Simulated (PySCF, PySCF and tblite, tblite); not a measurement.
# C6H7NO: a path driven as rotation about a bond, and NMR exchange, part 2 of 2

PySCF and tblite. Atoms count from 0. The steps go on from the part before.

## Step 8: Shieldings, saddle of leg 1: BP86/pcSseg-1

What the job is given:

```
{"job": {"kind": "nmr", "xc": "BP86", "basis": "pcSseg-1", "pop": false}, "charge": 0, "multiplicity": 1}
C      3.398732     0.738764     0.271083
C      2.268732     0.087731     0.178648
C      1.191801    -0.553768     0.069619
C      0.063101    -1.216642    -0.004963
C     -1.196290    -0.792440     0.700582
C     -2.062079    -0.154055    -0.362646
N     -1.770186     1.237124    -0.520187
O     -2.864955    -0.750645    -1.027004
H      3.488259     1.623719     0.880249
H      4.281262     0.415646    -0.257485
H     -0.019013    -2.093114    -0.634622
H     -1.705243    -1.665821     1.110234
H     -0.972589    -0.060741     1.474298
H     -2.628174     1.770622    -0.400499
H     -1.473359     1.413620    -1.477306
```

Standard output:

```text
coarse grid: 13008 points
cycle   1  E = -362.4179656678  dE =  1.146e+00  |g| = 9.727e-01  |ddm| = 4.016e+00
cycle   2  E = -361.5074687311  dE =  9.105e-01  |g| = 2.266e+00  |ddm| = 2.805e+00
cycle   3  E = -362.5562679899  dE = -1.049e+00  |g| = 4.956e-01  |ddm| = 2.324e+00
cycle   4  E = -362.6096651266  dE = -5.340e-02  |g| = 1.264e-01  |ddm| = 5.443e-01
cycle   5  E = -362.6075626379  dE =  2.102e-03  |g| = 1.383e-01  |ddm| = 2.051e-01
cycle   6  E = -362.6132044067  dE = -5.642e-03  |g| = 3.873e-02  |ddm| = 1.409e-01
cycle   7  E = -362.6136043894  dE = -4.000e-04  |g| = 1.088e-02  |ddm| = 3.992e-02
cycle   8  E = -362.6136321308  dE = -2.774e-05  |g| = 4.229e-03  |ddm| = 1.229e-02
cycle   9  E = -362.6136355055  dE = -3.375e-06  |g| = 8.717e-04  |ddm| = 4.727e-03
final grid: 127056 points
cycle  10  E = -362.6935836935  dE = -3.723e-05  |g| = 9.891e-03  |ddm| = 6.911e-02
cycle  11  E = -362.6934628427  dE =  1.209e-04  |g| = 2.675e-02  |ddm| = 2.690e-02
cycle  12  E = -362.6936007998  dE = -1.380e-04  |g| = 3.107e-03  |ddm| = 2.049e-02
cycle  13  E = -362.6936028000  dE = -2.000e-06  |g| = 8.737e-04  |ddm| = 2.899e-03
cycle  14  E = -362.6936029651  dE = -1.651e-07  |g| = 5.112e-04  |ddm| = 1.222e-03
cycle  15  E = -362.6936030456  dE = -8.056e-08  |g| = 1.008e-04  |ddm| = 5.036e-04
cycle  16  E = -362.6936030477  dE = -2.126e-09  |g| = 3.387e-05  |ddm| = 9.721e-05
cycle  17  E = -362.6936030480  dE = -2.630e-10  |g| = 1.245e-05  |ddm| = 3.796e-05
converged SCF energy = -362.6936030480

GIAO shielding tensors (ppm)
atom      isotropic    diamagn.    paramagn.     s11        s22        s33       span
  0 C       82.325     266.587    -184.262     16.782     64.365    165.827    149.045
  1 C        0.704     257.071    -256.368    -31.138     15.738     17.511     48.649
  2 C        1.899     252.279    -250.380    -19.228      8.754     16.171     35.399
  3 C       69.186     265.000    -195.814      7.363     50.058    150.137    142.774
  4 C      124.060     250.494    -126.435     99.095    117.063    156.021     56.926
  5 C      -10.553     249.441    -259.994   -105.311      3.357     70.295    175.606
  6 N      179.237     317.326    -138.088    138.576    155.545    243.591    105.015
  7 O     -287.831     399.217    -687.048   -720.461   -409.848    266.817    987.278
  8 H       26.045      32.344      -6.299     24.511     25.256     28.367      3.855
  9 H       26.039      28.220      -2.181     24.530     25.145     28.442      3.912
 10 H       25.691      31.314      -5.623     22.836     26.767     27.471      4.635
 11 H       28.196      30.138      -1.942     25.934     27.100     31.554      5.619
 12 H       27.699      31.062      -3.363     26.122     27.579     29.397      3.275
 13 H       29.662      28.717       0.946     25.774     26.281     36.931     11.157
 14 H       29.456      31.563      -2.107     24.808     27.382     36.179     11.371
```

Run time: 31 s. Hardware: 1 thread of Arm Neoverse V2, shared host; peak memory 0.65 GiB.

This run: HOMO -5.79 eV, LUMO -2.73 eV; dipole 1.52 D.

Orbitals, density, ELF and potential are computed afterwards from the orbital file.

Frontier orbitals at BP86/pcSseg-1, with the share of their density that lies nearest to each atom:

| orbital | energy (eV) | lies on |
| --- | --- | --- |
| HOMO | -5.79 | O7 38 %; N6 25 %; C0, C3 about 6 % each |
| LUMO | -2.73 | C0, C3 about 19 % each; C1, C2, C5 about 11 % each; O7 8 % |

ELF in a plane through or near 6 of the atoms.

Ten even steps from ' ' (0.00) to '@' (0.94):
```
                                                        
                                                        
                                                        
                                                        
                      ..::::..                          
                    ::--++**++::  --..                  
              ....::==**%%****++::==    ..              
          ....::++++****@@==--%%==--  ..==--            
        ==**++**##==%%==++%%**%%##%%--++**++..          
      ::%%@@##**####%%****##==--%%**::%%**++..          
      ::%%@@::--@@--##%%**==    ==::::##++==..          
        ==##==::%%%%**++--    ..**%%**==::::            
          ::**##++==--..    --%%++--##::                
          ..====--::        ++%%**::@@%%::              
            ......          --**##**@@@@**              
                              ......**%%--              
                                    ....                
                                                        
                                                        
                                                        
```
The map spans 13.7 Å across and 9.3 Å up, centred on the molecule. Atoms in the plane (x, y in Å): C0 (-3.5, -0.4), C1 (-2.3, 0.1), C2 (-1.1, 0.7), C3 (0.1, 1.2), C5 (2.1, -0.1), N6 (1.7, -1.5).

On the surface of density 0.002 e/bohr³ the electrostatic potential runs from -1.44 V near O7 to 1.56 V near H13.

## Step 9: Single-point energy: BP86/pcSseg-1

What the job is given:

```
{"job": {"kind": "sp", "xc": "BP86", "basis": "pcSseg-1", "pop": false}, "charge": 0, "multiplicity": 1}
C      3.197928     0.880614     0.183854
C      2.131775     0.123767     0.157054
C      1.119353    -0.622000     0.103311
C      0.036096    -1.364503     0.089873
C     -1.261635    -0.921262     0.700827
C     -1.960894    -0.039480    -0.342474
N     -1.435326     1.275116    -0.484797
O     -2.859587    -0.438288    -1.020705
H      3.199380     1.834292     0.687037
H      4.115542     0.576984    -0.293311
H      0.028208    -2.307767    -0.438001
H     -1.893859    -1.780139     0.921477
H     -1.082779    -0.340715     1.607955
H     -0.452474     1.227240    -0.741039
H     -1.486594     1.776410     0.396558
```

Standard output:

```text
coarse grid: 13008 points
cycle   1  E = -362.4092202850  dE =  1.158e+00  |g| = 9.826e-01  |ddm| = 4.021e+00
cycle   2  E = -360.1151849302  dE =  2.294e+00  |g| = 2.860e+00  |ddm| = 3.061e+00
cycle   3  E = -362.2703525773  dE = -2.155e+00  |g| = 1.014e+00  |ddm| = 2.922e+00
cycle   4  E = -362.5966328972  dE = -3.263e-01  |g| = 2.210e-01  |ddm| = 1.297e+00
cycle   5  E = -362.5553487798  dE =  4.128e-02  |g| = 4.089e-01  |ddm| = 5.557e-01
cycle   6  E = -362.6071978108  dE = -5.185e-02  |g| = 1.036e-01  |ddm| = 4.417e-01
cycle   7  E = -362.6101192728  dE = -2.921e-03  |g| = 2.480e-02  |ddm| = 1.050e-01
cycle   8  E = -362.6102089072  dE = -8.963e-05  |g| = 1.562e-02  |ddm| = 3.300e-02
cycle   9  E = -362.6102714828  dE = -6.258e-05  |g| = 3.230e-03  |ddm| = 1.752e-02
cycle  10  E = -362.6102737255  dE = -2.243e-06  |g| = 1.206e-03  |ddm| = 4.096e-03
final grid: 127056 points
cycle  11  E = -362.6901915681  dE = -5.628e-05  |g| = 7.204e-03  |ddm| = 7.431e-02
cycle  12  E = -362.6901401068  dE =  5.146e-05  |g| = 1.737e-02  |ddm| = 1.808e-02
cycle  13  E = -362.6901991899  dE = -5.908e-05  |g| = 3.409e-03  |ddm| = 1.420e-02
cycle  14  E = -362.6902017882  dE = -2.598e-06  |g| = 8.887e-04  |ddm| = 3.056e-03
cycle  15  E = -362.6902020013  dE = -2.130e-07  |g| = 4.653e-04  |ddm| = 1.224e-03
cycle  16  E = -362.6902020134  dE = -1.213e-08  |g| = 1.340e-04  |ddm| = 5.009e-04
cycle  17  E = -362.6902020472  dE = -3.380e-08  |g| = 3.855e-05  |ddm| = 1.517e-04
cycle  18  E = -362.6902020476  dE = -3.843e-10  |g| = 1.126e-05  |ddm| = 5.341e-05
converged SCF energy = -362.6902020476
```

It took 19 s on 1 thread of Arm Neoverse V2, shared host; peak memory 0.48 GiB.

Key values: HOMO -5.96 eV, LUMO -2.97 eV; dipole 3.67 D.

## Step 10: Kinetics and line shapes

What the job is given:

```
{"job": {"smiles": "C=C=C=CCC(N)=O", "charge": 0, "mult": 1, "motion": "rotation", "what": "amide", "atoms": [5, 6], "drives": [{"terms": [["t", [4, 5, 6, 13], 0.25], ["t", [4, 5, 6, 14], 0.25], ["t", [7, 5, 6, 13], 0.25], ["t", [7, 5, 6, 14], 0.25]], "by": 180, "n": 12}], "flip": [5, 6], "study": "path", "level": {"kind": "nmr", "xc": "BP86", "basis": "pcSseg-1"}, "fields": [200, 500, 800], "first": 1, "seed": 618, "kind": "path"}, "charge": 0, "multiplicity": 1}
C      3.213536     0.900166     0.142897
C      2.133076     0.166280     0.074586
C      1.102875    -0.551180    -0.013719
C      0.010502    -1.278316    -0.068237
C     -1.255530    -0.916495     0.643408
C     -2.155296    -0.078267    -0.271845
N     -1.582598     1.082246    -0.658825
O     -3.270102    -0.410187    -0.594546
H      3.255087     1.786439     0.755767
H      4.104907     0.642609    -0.406005
H     -0.020059    -2.160227    -0.694289
H     -1.808114    -1.811915     0.926797
H     -1.040364    -0.321764     1.533677
H     -2.074439     1.680933    -1.300625
H     -0.617895     1.277666    -0.452088
```

Standard output:

```text
stationary points (kcal/mol above the start)
  n  kind          group   xTB      DFT    lowest mode
  0  minimum      C1       0.00     0.00      25.6
  1  saddle       C1      15.91    18.04    -460.2
  2  saddle       C1      18.00    19.48    -440.4
  3  minimum      C1       0.00     0.00      25.0

GFN2-xTB energies: T/K, barrier G, reaction G (kcal/mol), k forward, k back (1/s)
 150.00    15.31    -0.01   3.09e-10   2.95e-10
 200.00    15.32    -0.02   0.000151   0.000145
 250.00    15.36    -0.02      0.398      0.382
 298.15    15.41    -0.02       65.1       62.6
 350.00    15.48    -0.03    3.3e+03   3.17e+03
 400.00    15.56    -0.03   5.57e+04   5.36e+04
 500.00    15.77    -0.04   2.94e+06   2.83e+06

BP86/pcSseg-1 + D3(BJ) energies: T/K, barrier G, reaction G (kcal/mol), k forward, k back (1/s)
 150.00    17.44    -0.02   2.45e-13   2.31e-13
 200.00    17.45    -0.02   7.24e-07   6.88e-07
 250.00    17.49    -0.02    0.00566     0.0054
 298.15    17.54    -0.03       1.88        1.8
 350.00    17.61    -0.03        164        157
 400.00    17.69    -0.03   4.11e+03   3.94e+03
 500.00    17.90    -0.04   3.76e+05    3.6e+05
```

Barriers by level (kcal/mol; entropies in cal/(mol K)). Zero-point and thermal terms come from xTB in every row. ΔG‡ leaves symmetry out; the rate counts equivalent paths (a factor of 2) and all 2 saddles; effective ΔG‡, where given, is the barrier that would give that rate by Eyring's equation alone:

| level | ΔE‡ | with zero-point | ΔH‡ | ΔS‡ | ΔG‡ (298 K) | ΔE of reaction | k at 298 K (1/s) | effective ΔG‡ |
| --- | --- | --- | --- | --- | --- | --- | --- | --- |
| GFN2-xTB | 15.91 | 15.33 | 15.06 | -1.2 | 15.41 | 0.00 | 65 | 14.98 |
| BP86/pcSseg-1 + D3(BJ) | 18.04 | 17.46 | 17.19 | -1.2 | 17.54 | 0.00 | 1.9 | 17.08 |

Sites that the driver pairs across this motion, and where their lines would merge (no couplings; faster rotations or exchange between molecules can average them sooner):

| nucleus | sites: shielding (ppm) | proton frequency (MHz) | spread (Hz) | coalescence (K) | lines at 298 K |
| --- | --- | --- | --- | --- | --- |
| $^{1}$H | H13: 27.39; H14: 26.20 | 200 | 240 | 367 | 2 |
| $^{1}$H | H13: 27.39; H14: 26.20 | 500 | 600 | 381 | 2 |
| $^{1}$H | H13: 27.39; H14: 26.20 | 800 | 960 | 389 | 2 |

## Step 11: Outcome

What follows sums up all 2 parts.

| quantity | value |
| --- | --- |
| barrier (BP86/pcSseg-1 + D3(BJ)) | ΔE‡ 18.0, ΔG‡(298 K) 17.5 kcal/mol |
| barrier (GFN2-xTB) | ΔE‡ 15.9 kcal/mol |
| rate at 298 K | 1.9 s⁻¹ |
| end of the path | the start, renumbered or mirrored |
| coalescence of $^{1}$H H13 | 389 K at 800 MHz |

The barrier is 18.0 kcal/mol at the DFT level (xTB: 15.9); with thermal terms and the count of paths the DFT value gives a rate of 1.9 s⁻¹ at 298 K. An error of 1.4 kcal/mol changes that rate tenfold. The $^{1}$H lines of H13 and its partners, 960 Hz apart at 800 MHz, merge at 389 K, so by this path alone the exchange at 298 K is slow for them; other paths were not followed.
